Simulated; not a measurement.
# SrLi: one candidate structure

Where does SrLi go from the start given, FeO type (R-3m, No. 166)?

Program: an electronic-structure code. Level of theory: DFT PBE, scalar-relativistic, plane waves, PAW. These are calculated values, not measurements.

1 further run of the same task is left out (it didn't finish).

## 1. The system as given

Symmetry: R-3m, No. 166, trigonal system. Conventional cell: a = 4.056 Å, b = 4.056 Å, c = 10.085 Å, α = 90.00°, β = 90.00°, γ = 120.00°. Around Li (site symmetry -3m) lie 6 Sr at 2.88 Å. Around Sr (site symmetry -3m) lie 6 Li at 2.88 Å.

Coordinates:

```
Li Sr
1.0
     2.02797    1.17085    3.36168
    -2.02797    1.17085    3.36168
     0.00000   -2.34170    3.36168
Li Sr
1 1
Direct
  0.50000 0.50000 0.50000
  0.00000 0.00000 0.00000
```

## 2. A first look at the start

input.yaml

```yaml
crystal:
  lattice:
    - [2.0279713435, 1.1708498011, 3.3616784892]
    - [-2.0279713435, 1.1708498011, 3.3616784892]
    - [0.0, -2.3416996022, 3.3616784892]
  atoms:
    - { symbol: Li, position: [0.5, 0.5, 0.5] }
    - { symbol: Sr, position: [0.0, 0.0, 0.0] }
basis:
  ecutwfc: 420
kpoints:
  mp_grid: { grid: [6, 6, 6] }
hamiltonian:
  xc: pbe
scf:
  occupations: { method: gaussian, width: 0.1 }
  lower_state_search: "off"
output:
  forces: true
  stress: true
  eigenvalues: true
```

Command:

```sh
dft run input.yaml --threads 1 --pin off --max-ram 2560MiB --backend cpu --events-out ev --progress --plain --runs-dir out
```

Standard output (excerpt; [...] marks lines left out):

```text
[...]
SCF converged after 6 iterations
Free energy (F): -3747.225436 eV
[...]
E sigma→0 (E₀):  -3747.213300 eV
Entropy (-TS):   -0.024272 eV (-12.136 meV/atom)
Fermi energy:    7.393916 eV
[...]
--- Forces (eV/Å), atoms counted from 1 ---
  atom   1  Li     0.00000000     0.00000000     0.00000000
  atom   2  Sr    -0.00000000     0.00000000     0.00000000
[...]
--- Stress (GPa, compression-positive) ---
       15.647410       0.000000      -0.000000
        0.000000      15.647410       0.000000
       -0.000000       0.000000      16.831771
  P = ⅓ Tr σ = 16.0422 GPa (160.422 kbar)
--- Band table (eV; the first three rows and the last of 32) ---
  k-point 0: bands = ["-39.9290", "-28.1974", "-10.1507", "-10.1507", "-10.1493", "3.1328", "9.6249", "9.7761", "9.7761", "11.2993", "11.2993"]
[...]
```

Wall time 1.2 s (1 thread of Arm Neoverse V1, shared host); peak memory 0.28 GiB.

The probe gives pressure 16.0 GPa, largest force 0.00 eV/Å, gap on this mesh none (metal). Stress or forces are large, so a loose relaxation on a coarse mesh comes first.

## 3. Rough relaxation on the coarse mesh

Edit input.yaml of step 2 so:

```diff
@@ -21 +21,6 @@
   eigenvalues: true
+relax:
+  adjacent_minimum: "off"
+  f_tol: 0.04
+  max_steps: 70
+  cell: { stress_tol: 0.4 }
```

Command:

```sh
dft run input.yaml --threads 1 --pin off --max-ram 2560MiB --backend cpu --events-out ev --progress --plain --runs-dir out
```

Standard output:

```text
Warning: RAYON_NUM_THREADS=1 ignored (pool sized by the plan → 1); use --threads N
Engine: dft, aarch64-unknown-linux-gnu
Pseudopotentials: kind: paw
Pseudopotential: Li, paw, valence charge 3, recommended cutoff 420 eV (normal), Li.paw
Pseudopotential: Sr, paw, valence charge 10, recommended cutoff 420 eV (normal), Sr.paw
Functional definition: PBE
  parameter kappa = 0.804
  parameter beta = 0.06672455060314922
  exchange = pbe_x(kappa = kappa, mu = beta*pi^2/3)
  correlation = pbe_c(beta = beta)
Crystal: 2 atoms, lattice volume = 47.893 Å³
Basis set: ecut = 420 eV, 941 PW (Γ), exchange–correlation on 60×60×60 points (8 copies of the dense FFT grid, shifted against one another)
Bands: 11, of which v1, the nominal top of the filled ones, is band 7 counted from 1 (6 counted from 0)
Symmetry: 12 space group operations
Space group: R-3m (ITA 166), of the structure as read, at distance tolerance 3.6e-5 Å
k-points: 32 of 216
Non-local potential: Li, projectors of the file, l = 0: 3, l = 1: 2, l = 2: 1
Non-local potential: Sr, projectors of the file, l = 0: 3, l = 1: 2, l = 2: 2
PAW form: soft (Blöchl's): semilocal exchange-correlation on the pseudo side does not see the compensation charge
PAW one-centre angular grid: Li, 110 points (default); XC on 64 Gauss nodes
PAW one-centre angular grid: Sr, 110 points (default); XC on 64 Gauss nodes
Initial density: superposition of atomic densities (neutral atoms: chi_scale 0, normalization atom), corrected by the library's trained network
Initial wavefunctions: pseudopotential atomic-orbital guess
Functional: x = pbe(κ = 0.804, μ = 0.2195149727645171), c = pbe(β = 0.06672455060314922)
SCF iter   1: F=—  HF=-3747.224816 eV  |F-HF|=—  |Δ(HF+E_count)|=         —  Δρ=3.09e-3  dr2=4.64e-3  ethr=1.77e-3  ⟨swp⟩=6.4  Hψ=2696  notcnv=0
preconditioner: auto → Kerker (q_TF=auto, 2.195 Å⁻¹)  [metal: Δε(μ)=0.041 eV  Ē_g=3.893 eV  σ=0.100 eV  W_gap=0.22  n_scr=14 (ndim 8)  ℏωp=9.3 eV  f_vac=0.000  D(μ)=4.84/eV (n_scr^D=58)]
SCF iter   2: F=—  HF=-3747.225482 eV  |F-HF|=—  |Δ(HF+E_count)|=   6.66e-4  Δρ=1.78e-3  dr2=1.84e-3  ethr=3.57e-5  ⟨swp⟩=2.4  Hψ=742  notcnv=0
SCF iter   3: F=—  HF=-3747.225467 eV  |F-HF|=—  |Δ(HF+E_count)|=   1.50e-5  Δρ=3.54e-4  dr2=1.17e-4  ethr=1.42e-5  ⟨swp⟩=2.1  Hψ=493  notcnv=0
SCF iter   4: F=—  HF=-3747.225434 eV  |F-HF|=—  |Δ(HF+E_count)|=   3.31e-5  Δρ=8.48e-5  dr2=4.31e-6  ethr=9.01e-7  ⟨swp⟩=2.0  Hψ=398  notcnv=0
SCF iter   5: F=—  HF=-3747.225436 eV  |F-HF|=—  |Δ(HF+E_count)|=   1.88e-6  Δρ=2.12e-5  dr2=1.30e-7  ethr=3.32e-8  ⟨swp⟩=2.2  Hψ=509  notcnv=0
SCF iter   6: F=-3747.225436 eV  HF=-3747.225436 eV  |F-HF|=1.30e-9  |Δ(HF+E_count)|=   4.29e-8  Δρ=5.52e-6  dr2=1.44e-8  ethr=7.69e-10  ⟨swp⟩=6.9  Hψ=1954  notcnv=0
SCF 1 converged in 6 iterations: F = -3747.225436 eV  dr2 = 1.44e-8
relax step   1: F+E_penalty+E_count = -3747.22543588 eV  Δ(F+E_penalty+E_count) = +0.000e0 eV  max|allowed force component| = 5.259e-31 eV/Å  Δτ_max = 0.0000 Å  P = +16.042 GPa  Ω = 47.893 Å³  (6 SCF iters, dr2 threshold 1.00e-7 eV, accepted)
Crystal: 2 atoms, lattice volume = 54.873 Å³
Basis set: ecut = 420 eV, 1067 PW (Γ), exchange–correlation on 60×60×60 points (8 copies of the dense FFT grid, shifted against one another)
Initial density: handed on by an earlier stage of this run
Initial wavefunctions: those handed on with the density
iter 1 solved again at ethr=7.19e-5 eV; its pass at ethr=3.10e-3 eV (dr2=9.34e-3 eV) is discarded
SCF iter   1: F=—  HF=-3747.810654 eV  |F-HF|=—  |Δ(HF+E_count)|=         —  Δρ=3.53e-3  dr2=9.77e-3  ethr=7.19e-5  ⟨swp⟩=1.1  Hψ=2954  notcnv=0
preconditioner: auto → Kerker (q_TF=auto, 2.146 Å⁻¹)  [metal: Δε(μ)=0.026 eV  Ē_g=3.753 eV  σ=0.100 eV  W_gap=0.15  n_scr=14 (ndim 8)  ℏωp=8.7 eV  f_vac=0.000  D(μ)=3.78/eV (n_scr^D=50)]
SCF iter   2: F=—  HF=-3747.808822 eV  |F-HF|=—  |Δ(HF+E_count)|=   1.83e-3  Δρ=2.26e-3  dr2=4.76e-3  ethr=7.19e-5  ⟨swp⟩=1.0  Hψ=352  notcnv=0
SCF iter   3: F=—  HF=-3747.807234 eV  |F-HF|=—  |Δ(HF+E_count)|=   1.59e-3  Δρ=4.81e-4  dr2=2.08e-4  ethr=3.67e-5  ⟨swp⟩=2.0  Hψ=452  notcnv=0
SCF iter   4: F=—  HF=-3747.807171 eV  |F-HF|=—  |Δ(HF+E_count)|=   6.25e-5  Δρ=7.47e-5  dr2=2.80e-6  ethr=1.60e-6  ⟨swp⟩=2.5  Hψ=488  notcnv=0
SCF iter   5: F=—  HF=-3747.807162 eV  |F-HF|=—  |Δ(HF+E_count)|=   9.19e-6  Δρ=3.46e-5  dr2=4.31e-7  ethr=1.54e-9  ⟨swp⟩=8.5  Hψ=2045  notcnv=0
SCF iter   6: F=-3747.807162 eV  HF=-3747.807162 eV  |F-HF|=6.18e-9  |Δ(HF+E_count)|=   1.32e-7  Δρ=7.46e-6  dr2=4.18e-8  ethr=1.54e-9  ⟨swp⟩=4.8  Hψ=1246  notcnv=0
SCF 2 converged in 6 iterations: F = -3747.807162 eV  dr2 = 4.18e-8
relax step   2: F+E_penalty+E_count = -3747.80716198 eV  Δ(F+E_penalty+E_count) = -5.817e-1 eV  max|allowed force component| = 8.283e-30 eV/Å  Δτ_max = 0.0000 Å  P = +10.616 GPa  Ω = 54.873 Å³  energy of the carried Pulay correction = -1.818e-4 eV  (6 SCF iters, dr2 threshold 2.00e-7 eV, accepted)
Crystal: 2 atoms, lattice volume = 62.769 Å³
Basis set: ecut = 420 eV, 1243 PW (Γ), exchange–correlation on 60×60×60 points (8 copies of the dense FFT grid, shifted against one another)
iter 1 solved again at ethr=1.07e-5 eV; its pass at ethr=3.10e-3 eV (dr2=1.39e-3 eV) is discarded
SCF iter   1: F=—  HF=-3748.203340 eV  |F-HF|=—  |Δ(HF+E_count)|=         —  Δρ=1.37e-3  dr2=1.60e-3  ethr=1.07e-5  ⟨swp⟩=2.1  Hψ=3240  notcnv=0
preconditioner: auto → Kerker (q_TF=auto, 2.099 Å⁻¹)  [metal: Δε(μ)=0.018 eV  Ē_g=3.566 eV  σ=0.100 eV  W_gap=0.10  n_scr=14 (ndim 8)  ℏωp=8.1 eV  f_vac=0.000  D(μ)=2.89/eV (n_scr^D=26)]
SCF iter   2: F=—  HF=-3748.202798 eV  |F-HF|=—  |Δ(HF+E_count)|=   5.43e-4  Δρ=8.38e-4  dr2=7.54e-4  ethr=1.07e-5  ⟨swp⟩=1.0  Hψ=352  notcnv=0
SCF iter   3: F=—  HF=-3748.202476 eV  |F-HF|=—  |Δ(HF+E_count)|=   3.21e-4  Δρ=1.94e-4  dr2=4.22e-5  ethr=5.80e-6  ⟨swp⟩=2.1  Hψ=563  notcnv=0
SCF iter   4: F=—  HF=-3748.202455 eV  |F-HF|=—  |Δ(HF+E_count)|=   2.10e-5  Δρ=3.66e-5  dr2=5.62e-7  ethr=3.24e-7  ⟨swp⟩=2.2  Hψ=423  notcnv=0
SCF iter   5: F=-3748.202455 eV  HF=-3748.202455 eV  |F-HF|=6.94e-9  |Δ(HF+E_count)|=   1.56e-8  Δρ=1.06e-5  dr2=6.17e-8  ethr=1.54e-9  ⟨swp⟩=6.9  Hψ=1889  notcnv=0
SCF 3 converged in 5 iterations: F = -3748.202455 eV  dr2 = 6.17e-8
relax step   3: F+E_penalty+E_count = -3748.20245531 eV  Δ(F+E_penalty+E_count) = -3.953e-1 eV  max|allowed force component| = 3.155e-30 eV/Å  Δτ_max = 0.0000 Å  P = +5.781 GPa  Ω = 62.769 Å³  energy of the carried Pulay correction = -3.601e-4 eV  (5 SCF iters, dr2 threshold 2.00e-7 eV, accepted)
Crystal: 2 atoms, lattice volume = 71.391 Å³
Basis set: ecut = 420 eV, 1405 PW (Γ), exchange–correlation on 60×60×60 points (8 copies of the dense FFT grid, shifted against one another)
iter 1 solved again at ethr=3.00e-6 eV; its pass at ethr=3.10e-3 eV (dr2=3.89e-4 eV) is discarded
SCF iter   1: F=—  HF=-3748.417928 eV  |F-HF|=—  |Δ(HF+E_count)|=         —  Δρ=8.33e-4  dr2=4.83e-4  ethr=3.00e-6  ⟨swp⟩=3.3  Hψ=3450  notcnv=0
preconditioner: auto → Kerker (q_TF=auto, 2.054 Å⁻¹)  [metal: Δε(μ)=0.056 eV  Ē_g=3.375 eV  σ=0.100 eV  W_gap=0.30  n_scr=14 (ndim 8)  ℏωp=7.6 eV  f_vac=0.000  D(μ)=2.43/eV (n_scr^D=14)]
SCF iter   2: F=—  HF=-3748.417676 eV  |F-HF|=—  |Δ(HF+E_count)|=   2.52e-4  Δρ=4.88e-4  dr2=2.13e-4  ethr=3.00e-6  ⟨swp⟩=1.0  Hψ=352  notcnv=0
SCF iter   3: F=—  HF=-3748.417582 eV  |F-HF|=—  |Δ(HF+E_count)|=   9.42e-5  Δρ=9.47e-5  dr2=1.39e-5  ethr=1.63e-6  ⟨swp⟩=3.0  Hψ=567  notcnv=0
SCF iter   4: F=—  HF=-3748.417577 eV  |F-HF|=—  |Δ(HF+E_count)|=   4.83e-6  Δρ=1.92e-5  dr2=4.53e-7  ethr=1.07e-7  ⟨swp⟩=2.1  Hψ=416  notcnv=0
SCF iter   5: F=-3748.417577 eV  HF=-3748.417577 eV  |F-HF|=1.54e-8  |Δ(HF+E_count)|=   1.80e-7  Δρ=8.72e-6  dr2=5.29e-8  ethr=1.54e-9  ⟨swp⟩=6.8  Hψ=1940  notcnv=0
SCF 4 converged in 5 iterations: F = -3748.417577 eV  dr2 = 5.29e-8
relax step   4: F+E_penalty+E_count = -3748.41757656 eV  Δ(F+E_penalty+E_count) = -2.151e-1 eV  max|allowed force component| = 2.077e-29 eV/Å  Δτ_max = 0.0000 Å  P = +2.491 GPa  Ω = 71.391 Å³  energy of the carried Pulay correction = -5.283e-4 eV  (5 SCF iters, dr2 threshold 2.00e-7 eV, accepted)
Crystal: 2 atoms, lattice volume = 79.649 Å³
Basis set: ecut = 420 eV, 1525 PW (Γ), exchange–correlation on 60×60×60 points (8 copies of the dense FFT grid, shifted against one another)
iter 1 solved again at ethr=1.17e-6 eV; its pass at ethr=3.10e-3 eV (dr2=1.52e-4 eV) is discarded
SCF iter   1: F=—  HF=-3748.491466 eV  |F-HF|=—  |Δ(HF+E_count)|=         —  Δρ=5.61e-4  dr2=1.79e-4  ethr=1.17e-6  ⟨swp⟩=3.2  Hψ=3536  notcnv=0
preconditioner: auto → Kerker (q_TF=auto, 2.017 Å⁻¹)  [metal: Δε(μ)=0.082 eV  Ē_g=3.211 eV  σ=0.100 eV  W_gap=0.43  n_scr=14 (ndim 8)  ℏωp=7.2 eV  f_vac=0.000  D(μ)=2.22/eV (n_scr^D=14)]
SCF iter   2: F=—  HF=-3748.491372 eV  |F-HF|=—  |Δ(HF+E_count)|=   9.36e-5  Δρ=3.32e-4  dr2=7.72e-5  ethr=1.17e-6  ⟨swp⟩=1.8  Hψ=531  notcnv=0
SCF iter   3: F=—  HF=-3748.491352 eV  |F-HF|=—  |Δ(HF+E_count)|=   2.03e-5  Δρ=5.02e-5  dr2=4.44e-6  ethr=5.94e-7  ⟨swp⟩=2.2  Hψ=562  notcnv=0
SCF iter   4: F=-3748.491351 eV  HF=-3748.491351 eV  |F-HF|=1.60e-8  |Δ(HF+E_count)|=   6.45e-7  Δρ=8.73e-6  dr2=1.12e-7  ethr=1.54e-9  ⟨swp⟩=5.8  Hψ=2070  notcnv=0
SCF 5 converged in 4 iterations: F = -3748.491351 eV  dr2 = 1.12e-7
relax step   5: F+E_penalty+E_count = -3748.49135141 eV  Δ(F+E_penalty+E_count) = -7.377e-2 eV  max|allowed force component| = 1.972e-30 eV/Å  Δτ_max = 0.0000 Å  P = +0.517 GPa  Ω = 79.649 Å³  energy of the carried Pulay correction = -6.688e-4 eV  (4 SCF iters, dr2 threshold 2.00e-7 eV, accepted)
Crystal: 2 atoms, lattice volume = 82.839 Å³
Basis set: ecut = 420 eV, 1627 PW (Γ), exchange–correlation on 60×60×60 points (8 copies of the dense FFT grid, shifted against one another)
iter 1 solved again at ethr=1.86e-7 eV; its pass at ethr=3.10e-3 eV (dr2=2.41e-5 eV) is discarded
SCF iter   1: F=—  HF=-3748.495837 eV  |F-HF|=—  |Δ(HF+E_count)|=         —  Δρ=1.94e-4  dr2=1.83e-5  ethr=1.86e-7  ⟨swp⟩=3.2  Hψ=3461  notcnv=0
preconditioner: auto → Kerker (q_TF=auto, 2.004 Å⁻¹)  [metal: Δε(μ)=0.072 eV  Ē_g=3.150 eV  σ=0.100 eV  W_gap=0.38  n_scr=14 (ndim 8)  ℏωp=7.1 eV  f_vac=0.000  D(μ)=2.18/eV (n_scr^D=14)]
SCF iter   2: F=—  HF=-3748.495845 eV  |F-HF|=—  |Δ(HF+E_count)|=   8.21e-6  Δρ=1.17e-4  dr2=8.04e-6  ethr=1.41e-7  ⟨swp⟩=2.0  Hψ=384  notcnv=0
SCF iter   3: F=—  HF=-3748.495845 eV  |F-HF|=—  |Δ(HF+E_count)|=   4.77e-8  Δρ=1.76e-5  dr2=4.10e-7  ethr=6.18e-8  ⟨swp⟩=2.0  Hψ=562  notcnv=0
SCF iter   4: F=-3748.495845 eV  HF=-3748.495845 eV  |F-HF|=2.23e-10  |Δ(HF+E_count)|=   1.33e-7  Δρ=3.07e-6  dr2=1.11e-8  ethr=1.54e-9  ⟨swp⟩=7.4  Hψ=1932  notcnv=0
SCF 6 converged in 4 iterations: F = -3748.495845 eV  dr2 = 1.11e-8
relax step   6: F+E_penalty+E_count = -3748.49584542 eV  Δ(F+E_penalty+E_count) = -4.494e-3 eV  max|allowed force component| = 2.104e-30 eV/Å  Δτ_max = 0.0000 Å  P = -0.055 GPa  Ω = 82.839 Å³  energy of the carried Pulay correction = -7.185e-4 eV  (4 SCF iters, dr2 threshold 2.00e-7 eV, accepted)
Basis set: ecut = 420 eV, 1627 PW (Γ), exchange–correlation on 72×72×72 points (8 copies of the dense FFT grid, shifted against one another)
Initial wavefunctions: pseudopotential atomic-orbital guess (no wavefunctions were taken with the density)
iter 1 solved again at ethr=4.61e-7 eV; its pass at ethr=3.10e-3 eV (dr2=6.00e-5 eV) is discarded
SCF iter   1: F=—  HF=-3748.503614 eV  |F-HF|=—  |Δ(HF+E_count)|=         —  Δρ=6.58e-4  dr2=3.27e-5  ethr=4.61e-7  ⟨swp⟩=3.1  Hψ=3903  notcnv=0
preconditioner: auto → Kerker (q_TF=auto, 2.004 Å⁻¹)  [metal: Δε(μ)=0.071 eV  Ē_g=3.148 eV  σ=0.100 eV  W_gap=0.37  n_scr=14 (ndim 8)  ℏωp=7.1 eV  f_vac=0.000  D(μ)=2.19/eV (n_scr^D=14)]
SCF iter   2: F=—  HF=-3748.505016 eV  |F-HF|=—  |Δ(HF+E_count)|=   1.40e-3  Δρ=3.35e-4  dr2=7.56e-6  ethr=2.52e-7  ⟨swp⟩=2.0  Hψ=566  notcnv=0
SCF iter   3: F=—  HF=-3748.505458 eV  |F-HF|=—  |Δ(HF+E_count)|=   4.41e-4  Δρ=4.34e-5  dr2=8.28e-7  ethr=5.82e-8  ⟨swp⟩=2.0  Hψ=567  notcnv=0
SCF iter   4: F=—  HF=-3748.505465 eV  |F-HF|=—  |Δ(HF+E_count)|=   6.92e-6  Δρ=8.36e-6  dr2=1.82e-7  ethr=6.37e-9  ⟨swp⟩=2.0  Hψ=547  notcnv=0
SCF iter   5: F=—  HF=-3748.505465 eV  |F-HF|=—  |Δ(HF+E_count)|=   6.73e-8  Δρ=9.80e-7  dr2=1.37e-9  ethr=1.40e-9  ⟨swp⟩=2.0  Hψ=402  notcnv=0
SCF iter   6: F=-3748.505465 eV  HF=-3748.505465 eV  |F-HF|=9.09e-13  |Δ(HF+E_count)|=  1.52e-10  Δρ=1.67e-7  dr2=2.85e-11  ethr=9.85e-12  ⟨swp⟩=5.6  Hψ=1478  notcnv=0
SCF 7 converged in 6 iterations: F = -3748.505465 eV  dr2 = 2.85e-11
relax step   7: F+E_penalty+E_count = -3748.50546453 eV  Δ(F+E_penalty+E_count) = -9.619e-3 eV  max|allowed force component| = 2.104e-30 eV/Å  Δτ_max = 0.0000 Å  P = +0.127 GPa  Ω = 82.839 Å³  stress off target by 1.65e-1 GPa  SCF on the basis re-selected at this cell (its energy is not comparable with the rows above)  (6 SCF iters)
basis re-selected at this cell: Δ(F+E_penalty+E_count) = -9.619e-3 eV, ΔP = +0.182 GPa vs the last step (what re-selecting the basis moved, of the pressure what is left beyond the Pulay correction that the steps carried, after the strain that the cell walked since its last selection, with what the two solves' SCF thresholds leave and, on support functions, any second-order correction that the steps lacked; it is no measure of the basis error at this ecutwfc). The dense FFT grid was sized anew with the basis: this SCF ran on 36×36×36 points, the steps before it on 30×30×30, so part of this shift can come from that change (see relax.cell in the input reference). This SCF's stress stands 1.65e-1 GPa from its target on what of the cell is left free (relax.cell.stress_tol is 4.00e-1 GPa) and its largest allowed force component is 2.10e-30 eV/Å (relax.f_tol is 4.00e-2 eV/Å): within both
SCF converged after 6 iterations
Free energy (F): -3748.505465 eV
Harris-Foulkes:  -3748.505465 eV  (|F-HF|=9.09e-13)
Internal energy: -3748.494531 eV  (E = F + TS)
E sigma→0 (E₀):  -3748.499998 eV
Entropy (-TS):   -0.010933 eV (-5.467 meV/atom)
Fermi energy:    3.354514 eV
--- Per-component energies (eV) ---
  E_band       = -238.804455
  E_kinetic    = 262.239031
  E_local      = -945.744712  (includes V_loc(G=0)·N_el)
  E_nonlocal   = 169.509433
  E_hartree    = 250.051933
  E_xc         = -180.856108
  E_vxc        = -171.606080  (∫ρ·V_xc dr)
  E_paw        = -2715.700637  (= ΣΔE_a)
  E_vpaw       = -53.305908  (= ΣTr[D̂ρ^β])
  E_aug_tail   = 0.000010  (compensation charges beyond the density's cutoff)
  E_ewald      = -587.993481
  E_smearing   = -0.010933  (= −TS)
  E_closure    = -0.000000  (closes the sum)
  Σ components = -3748.505465   (vs F -3748.505465, Δ=0.00e0)
--- Forces (eV/Å), atoms counted from 1 ---
  atom   1  Li     0.00000000     0.00000000     0.00000000
  atom   2  Sr    -0.00000000     0.00000000     0.00000000
  max |Σ_I F_I| component: 4.21e-30 eV/Å
--- Stress (GPa, compression-positive) ---
        0.108184       0.000000       0.000000
        0.000000       0.108184      -0.000000
        0.000000      -0.000000       0.164594
  P = ⅓ Tr σ = 0.1270 GPa (1.270 kbar)
--- Band table (eV; the first three rows and the last of 32) ---
  k-point 0: bands = ["-43.7611", "-33.2522", "-15.2057", "-15.2031", "-15.2031", "-0.0463", "5.3557", "5.5159", "5.5159", "6.3016", "6.3016"]
  k-point 1: bands = ["-43.7611", "-33.2517", "-15.2153", "-15.2069", "-15.2050", "0.2433", "4.7998", "5.2639", "5.4155", "5.9766", "6.0285"]
  k-point 2: bands = ["-43.7611", "-33.2507", "-15.2390", "-15.2100", "-15.2088", "1.0393", "3.6111", "4.7234", "4.8618", "6.5359", "6.6415"]
  k-point 31: bands = ["-43.7611", "-33.2506", "-15.2481", "-15.2086", "-15.2086", "1.7830", "2.5797", "4.6645", "4.6645", "7.1343", "7.1343"]
--- Relaxed structure (6 steps of the walk, 6 accepted, 1 SCFs on fresh bases) ---
  F+E_penalty+E_count = -3748.50546453 eV   max|allowed force component| = 2.104e-30 eV/Å   (the final SCF, on the basis selected at the relaxed cell)
  cell:  # Å, volume = 82.8387 Å³
    - [2.425507679398249, 1.4003675116220837, 4.064783151825592]
    - [-2.425507679398249, 1.4003675116220837, 4.064783151825592]
    - [-1.5390185578889508e-34, -2.8007350232441675, 4.064783151825592]
  atoms:
    - { symbol: Li, position: [0.5, 0.5, 0.5] }
    - { symbol: Sr, position: [2.625806549167978e-37, 2.3166649419937767e-37, -3.179749835740907e-36] }
```

It took 10 s on 1 thread of Arm Neoverse V1, shared host; peak memory 0.34 GiB.

Relaxation path:

| step | energy from step 1 (eV/cell) | largest force component (eV/Å) | pressure (GPa) | volume (Å³) |
| --- | --- | --- | --- | --- |
| 1 | 0.0000 | 0.0000 | 16.04 | 47.89 |
| 2 | -0.5817 | 0.0000 | 10.62 | 54.87 |
| 3 | -0.9770 | 0.0000 | 5.78 | 62.77 |
| 4 | -1.1921 | 0.0000 | 2.49 | 71.39 |
| 5 | -1.2659 | 0.0000 | 0.52 | 79.65 |
| 6 | -1.2704 | 0.0000 | -0.05 | 82.84 |
| 7 | -1.2800 | 0.0000 | 0.13 | 82.84 |

Step 1 is the start. Step 7 repeats the geometry before it on a plane-wave basis chosen anew for that cell, so its energy need not be comparable with the rows above.

Lengths and angles in the start's conventional setting:

|  | before | after | change |
| --- | --- | --- | --- |
| a (Å) | 4.056 | 4.851 | +19.6 % |
| b (Å) | 4.056 | 4.851 | +19.6 % |
| c (Å) | 10.085 | 12.194 | +20.9 % |
| volume (Å³/atom) | 23.95 | 41.42 | +73.0 % |
| shortest distance (Å) | 2.882 | 3.460 | +20.1 % |
| space group (0.01 Å) | R-3m | R-3m | same |

The run keeps the 12 symmetry operations of the start, so it could not have lowered the symmetry.

(Part 1 of 3 ends here.)
